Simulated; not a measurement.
# CH5O2Si radical: two torsions, part 2 of 2

How does the energy of CH₅O₂Si, SMILES C[Si](O)O, spin multiplicity 2 change over two coordinates at once? A grid of runs gives the map.

UKS CAM-B3LYP-D4/def2-SVP. The steps go on from the part before.

### Step 4. The run at (−180°, −90°)

input.yaml reads:

```yaml
crystal:
  periodic: [false, false, false]
  atoms:
    - { symbol: C, position_ang: [-0.74458, 0.493597, -0.966222] }
    - { symbol: Si, position_ang: [0.682413, 0.060224, 0.168049] }
    - { symbol: O, position_ang: [0.994898, -1.545139, -0.12172] }
    - { symbol: O, position_ang: [0.266018, 0.186115, 1.782844] }
    - { symbol: H, position_ang: [-0.471564, 0.316429, -2.01651] }
    - { symbol: H, position_ang: [-1.043301, 1.545916, -0.855076] }
    - { symbol: H, position_ang: [-1.605618, -0.14688, -0.715001] }
    - { symbol: H, position_ang: [1.711537, -1.945344, 0.38287] }
    - { symbol: H, position_ang: [0.406577, 1.040162, 2.204421] }
magnetization:
  spin_polarized: true
  initial_magnetization: 1
basis:
  gaussian: { orbitals: def2-SVP }
hamiltonian:
  xc: { name: CAM-B3LYP }
  dispersion: d4
output:
  forces: true
```

Launch:

```console
$ dft run input.yaml --threads 1 --pin off --max-ram 2560MiB --backend cpu --events-out ev --progress --plain --runs-dir out
```

Output:

```text
Warning: RAYON_NUM_THREADS=1 ignored (pool sized by the plan → 1); use --threads N
Engine: dft, aarch64-unknown-linux-gnu
Functional definition: CAM-B3LYP
  parameter alpha = 0.19
  parameter beta = 0.46
  parameter omega = 0.33/bohr
  parameter ac = 0.81
  exchange = (1 - alpha - beta)*b88_x + beta*b88_x_sr(omega) + alpha*exact_x + beta*exact_x_lr(omega)
  correlation = (1 - ac)*vwn5_c + ac*lyp_c
832 factors; integrals over basis functions are off by at most 1.1e-3 eV
277 factors; integrals over basis functions are off by at most 7.0e-6 eV
mean field evaluation 1: about -13073.9171 eV, gradient 4.9e1 eV
mean field evaluation 2: about -13070.2745 eV, gradient 5.9e1 eV
mean field evaluation 4: about -13082.8999 eV, gradient 1.6e0 eV
mean field evaluation 8: about -13083.0020 eV, gradient 1.0e-1 eV
mean field evaluation 16: about -13083.0021 eV, gradient 1.4e-4 eV
mean field -13083.00214703 eV, -480.7914609260 hartree, gradient 4.7e-6 eV, S^2 0.751710; 0 other end points of the search recorded, 0 dependent functions left out
the calculation of the forces begins
reference -13083.00225389 eV, -480.7914648530 hartree; 21, 20 occupied and 64, 65 virtual orbitals, 832 factors
Total energy: -13083.13480127 eV, -480.7963358794 hartree
Atom 0 at    -0.744580     0.493597    -0.966222 Å, force     0.004537    -0.006904     0.015502 eV/Å
Atom 1 at     0.682413     0.060224     0.168049 Å, force    -0.013464    -0.025963     0.025454 eV/Å
Atom 2 at     0.994898    -1.545139    -0.121720 Å, force     0.053337     0.015948    -0.051261 eV/Å
Atom 3 at     0.266018     0.186115     1.782844 Å, force     0.009853     0.026160    -0.017317 eV/Å
Atom 4 at    -0.471564     0.316429    -2.016510 Å, force     0.004132    -0.000219     0.004049 eV/Å
Atom 5 at    -1.043301     1.545916    -0.855076 Å, force    -0.006328    -0.002972     0.003873 eV/Å
Atom 6 at    -1.605618    -0.146880    -0.715001 Å, force    -0.005170     0.001631    -0.000628 eV/Å
Atom 7 at     1.711537    -1.945344     0.382870 Å, force    -0.042299    -0.013086     0.019407 eV/Å
Atom 8 at     0.406577     1.040162     2.204421 Å, force    -0.004598     0.005405     0.000921 eV/Å
Dipole moment:     0.172385     0.284824     0.127217 e Å
```

Wall time 5.9 s (1 thread of Arm Neoverse V1, shared host); peak memory 0.23 GiB.

On the map this point reads 30 cm⁻¹.

### Step 5. The run at (150°, 30°)

Edit input.yaml of step 4 so:

```diff
@@ -10,4 +10,4 @@
     - { symbol: H, position_ang: [-1.605618, -0.14688, -0.715001] }
-    - { symbol: H, position_ang: [1.711537, -1.945344, 0.38287] }
-    - { symbol: H, position_ang: [0.406577, 1.040162, 2.204421] }
+    - { symbol: H, position_ang: [1.905214, -1.837896, -0.003546] }
+    - { symbol: H, position_ang: [-0.653915, 0.016804, 2.010742] }
 magnetization:
```

Launch:

```console
$ dft run input.yaml --threads 1 --pin off --max-ram 2560MiB --backend cpu --events-out ev --progress --plain --runs-dir out
```

Output:

```text
Warning: RAYON_NUM_THREADS=1 ignored (pool sized by the plan → 1); use --threads N
[... 8 set-up lines as earlier in the session ...]
832 factors; integrals over basis functions are off by at most 1.1e-3 eV
277 factors; integrals over basis functions are off by at most 7.1e-6 eV
mean field evaluation 1: about -13073.8589 eV, gradient 4.9e1 eV
mean field evaluation 2: about -13070.8815 eV, gradient 5.8e1 eV
mean field evaluation 4: about -13082.7857 eV, gradient 1.6e0 eV
mean field evaluation 8: about -13082.8857 eV, gradient 1.6e-1 eV
mean field evaluation 16: about -13082.8860 eV, gradient 1.5e-4 eV
mean field -13082.88595592 eV, -480.7871909814 hartree, gradient 2.6e-5 eV, S^2 0.751348; 0 other end points of the search recorded, 0 dependent functions left out
the calculation of the forces begins
reference -13082.88606391 eV, -480.7871949498 hartree; 21, 20 occupied and 64, 65 virtual orbitals, 832 factors
Total energy: -13083.01968109 eV, -480.7921052907 hartree
Atom 0 at    -0.744580     0.493597    -0.966222 Å, force     0.014059     0.170231     0.088965 eV/Å
Atom 1 at     0.682413     0.060224     0.168049 Å, force    -0.158457    -0.184234     0.436304 eV/Å
Atom 2 at     0.994898    -1.545139    -0.121720 Å, force     0.334982    -0.191153    -0.382101 eV/Å
Atom 3 at     0.266018     0.186115     1.782844 Å, force     0.064147     0.346285    -0.249873 eV/Å
Atom 4 at    -0.471564     0.316429    -2.016510 Å, force    -0.009575    -0.027407     0.023362 eV/Å
Atom 5 at    -1.043301     1.545916    -0.855076 Å, force    -0.038325    -0.005569    -0.004987 eV/Å
Atom 6 at    -1.605618    -0.146880    -0.715001 Å, force    -0.036783    -0.024541    -0.040463 eV/Å
Atom 7 at     1.905214    -1.837896    -0.003546 Å, force    -0.076053    -0.073938     0.063777 eV/Å
Atom 8 at    -0.653915     0.016804     2.010742 Å, force    -0.093995    -0.009674     0.065017 eV/Å
Dipole moment:    -0.089861     0.004904    -0.114088 e Å
```

Wall time 6.2 s (1 thread of Arm Neoverse V1, shared host); peak memory 0.23 GiB.

Energy on the map's scale: 959 cm⁻¹.

### Step 6. The run at (150°, 120°)

Edit input.yaml of step 5 so:

```diff
@@ -11,3 +11,3 @@
     - { symbol: H, position_ang: [1.905214, -1.837896, -0.003546] }
-    - { symbol: H, position_ang: [-0.653915, 0.016804, 2.010742] }
+    - { symbol: H, position_ang: [0.33801, -0.61256, 2.315588] }
 magnetization:
```

Launch:

```console
$ dft run input.yaml --threads 1 --pin off --max-ram 2560MiB --backend cpu --events-out ev --progress --plain --runs-dir out
```

Output:

```text
Warning: RAYON_NUM_THREADS=1 ignored (pool sized by the plan → 1); use --threads N
[... 8 set-up lines as earlier in the session ...]
832 factors; integrals over basis functions are off by at most 1.1e-3 eV
277 factors; integrals over basis functions are off by at most 6.9e-6 eV
mean field evaluation 1: about -13073.9282 eV, gradient 4.9e1 eV
mean field evaluation 2: about -13070.9751 eV, gradient 5.8e1 eV
mean field evaluation 4: about -13082.8398 eV, gradient 1.6e0 eV
mean field evaluation 8: about -13082.9402 eV, gradient 1.0e-1 eV
mean field evaluation 16: about -13082.9403 eV, gradient 1.6e-4 eV
mean field -13082.94030548 eV, -480.7891882908 hartree, gradient 2.8e-5 eV, S^2 0.751654; 0 other end points of the search recorded, 0 dependent functions left out
the calculation of the forces begins
reference -13082.94041378 eV, -480.7891922710 hartree; 21, 20 occupied and 64, 65 virtual orbitals, 832 factors
Total energy: -13083.07333019 eV, -480.7940768587 hartree
Atom 0 at    -0.744580     0.493597    -0.966222 Å, force    -0.071032     0.160320     0.139294 eV/Å
Atom 1 at     0.682413     0.060224     0.168049 Å, force    -0.087695     0.064828     0.199318 eV/Å
Atom 2 at     0.994898    -1.545139    -0.121720 Å, force     0.312934    -0.384102    -0.144746 eV/Å
Atom 3 at     0.266018     0.186115     1.782844 Å, force    -0.139926     0.313495    -0.195437 eV/Å
Atom 4 at    -0.471564     0.316429    -2.016510 Å, force     0.062905    -0.010710     0.035057 eV/Å
Atom 5 at    -1.043301     1.545916    -0.855076 Å, force    -0.042012    -0.016017     0.000450 eV/Å
Atom 6 at    -1.605618    -0.146880    -0.715001 Å, force    -0.006938     0.003888     0.004802 eV/Å
Atom 7 at     1.905214    -1.837896    -0.003546 Å, force    -0.067716    -0.057929    -0.016886 eV/Å
Atom 8 at     0.338010    -0.612560     2.315588 Å, force     0.039481    -0.073774    -0.021851 eV/Å
Dipole moment:     0.215789    -0.216298     0.012033 e Å
```

Run time: 6.2 s. Hardware: 1 thread of Arm Neoverse V1, shared host; peak memory 0.22 GiB.

Energy on the map's scale: 526 cm⁻¹.

### Step 7. The map

144 points were computed. Energies in cm⁻¹, from the relaxed molecule at the same level:

```
dihedral C1–Si2–O4–H9 (°) ↓, dihedral C1–Si2–O3–H8 (°) →  −180  −150  −120   −90   −60   −30     0    30    60    90   120  150
                                                     150   661  1002  1260  1303  1242  1114   949   748   576   517   511  511
                                                     120   654  1134  1635  1787  1642  1351  1060   841   724   689   621  526
                                                      90   598  1002  1678  2130  2142  1808  1374  1064   967   989   897  655
                                                      60   648   872  1517  2182  2471  2277  1817  1404  1233  1251  1172  867
                                                      30   703   796  1296  1974  2444  2464  2123  1682  1394  1321  1237  959
                                                       0   644   698  1058  1613  2097  2270  2121  1770  1428  1242  1100  854
                                                     −30   417   494   807  1247  1638  1821  1799  1603  1339  1121   894  604
                                                     −60   135   227   584  1013  1309  1391  1354  1270  1172  1046   777  384
                                                     −90    30    83   480   963  1238  1217  1079   995  1020  1040   825  371
                                                    −120   140   138   489   975  1273  1233  1018   854   868   973   878  491
                                                    −150   321   331   572   937  1204  1199   995   765   677   752   758  542
                                                    −180   511   646   819   988  1117  1102   950   719   550   541   574  522
```

The dipole moment (D) at each point:

```
dihedral C1–Si2–O4–H9 (°) ↓, dihedral C1–Si2–O3–H8 (°) →  −180  −150  −120   −90   −60   −30     0    30    60    90   120   150
                                                     150  1.66  1.65  1.64  1.53  1.38  1.33  1.37  1.41  1.48  1.61  1.71  1.71
                                                     120  1.52  1.68  1.85  1.94  1.97  2.01  2.00  1.89  1.72  1.58  1.50  1.47
                                                      90  1.26  1.62  1.98  2.24  2.43  2.55  2.55  2.36  2.02  1.64  1.30  1.12
                                                      60  0.92  1.51  2.07  2.47  2.76  2.95  2.96  2.73  2.30  1.76  1.19  0.75
                                                      30  0.79  1.47  2.14  2.64  2.99  3.21  3.23  2.99  2.53  1.94  1.29  0.70
                                                       0  0.95  1.50  2.14  2.67  3.05  3.28  3.30  3.06  2.63  2.08  1.50  0.98
                                                     −30  1.17  1.50  2.02  2.50  2.86  3.08  3.11  2.92  2.57  2.15  1.71  1.31
                                                     −60  1.43  1.51  1.81  2.15  2.44  2.65  2.72  2.61  2.41  2.18  1.92  1.63
                                                     −90  1.71  1.58  1.60  1.73  1.90  2.09  2.21  2.23  2.21  2.20  2.13  1.95
                                                    −120  1.89  1.65  1.47  1.32  1.30  1.45  1.64  1.81  1.99  2.16  2.24  2.13
                                                    −150  1.90  1.66  1.40  1.06  0.77  0.82  1.11  1.40  1.71  2.00  2.16  2.11
                                                    −180  1.79  1.63  1.45  1.14  0.79  0.71  0.93  1.19  1.48  1.77  1.94  1.93
```


### Step 8. What came out

This closing draws on all 2 parts.

```
               quantity                                                              value
           lowest point                                             (−180°, −90°), 30 cm⁻¹
 highest computed point                            (−60°, 60°), 2441 cm⁻¹ above the lowest
      dipole moment (D)  0.70 at (150°, 30°) to 3.30 at (0°, 0°); 1.71 at the lowest point
time for the whole task                                    16 min on 1 thread, shared host
```

What this shows: The lowest computed point is at (−180°, −90°), 30 cm⁻¹ from the relaxed molecule at the same level. There is a further well near (120°, 150°) (480 cm⁻¹ above the lowest at that grid point). The highest computed point, (−60°, 60°), lies 2441 cm⁻¹ above the lowest. On the interpolated surface the easiest way out of the lowest well to the well at (120°, 150°) passes a barrier of about 520 cm⁻¹. Round the minimum the valley is somewhat tilted: raising dihedral C1–Si2–O3–H8 shifts the best value of dihedral C1–Si2–O4–H9 downwards (coupling k₁₂/√(k₁₁k₂₂) about 0.2).
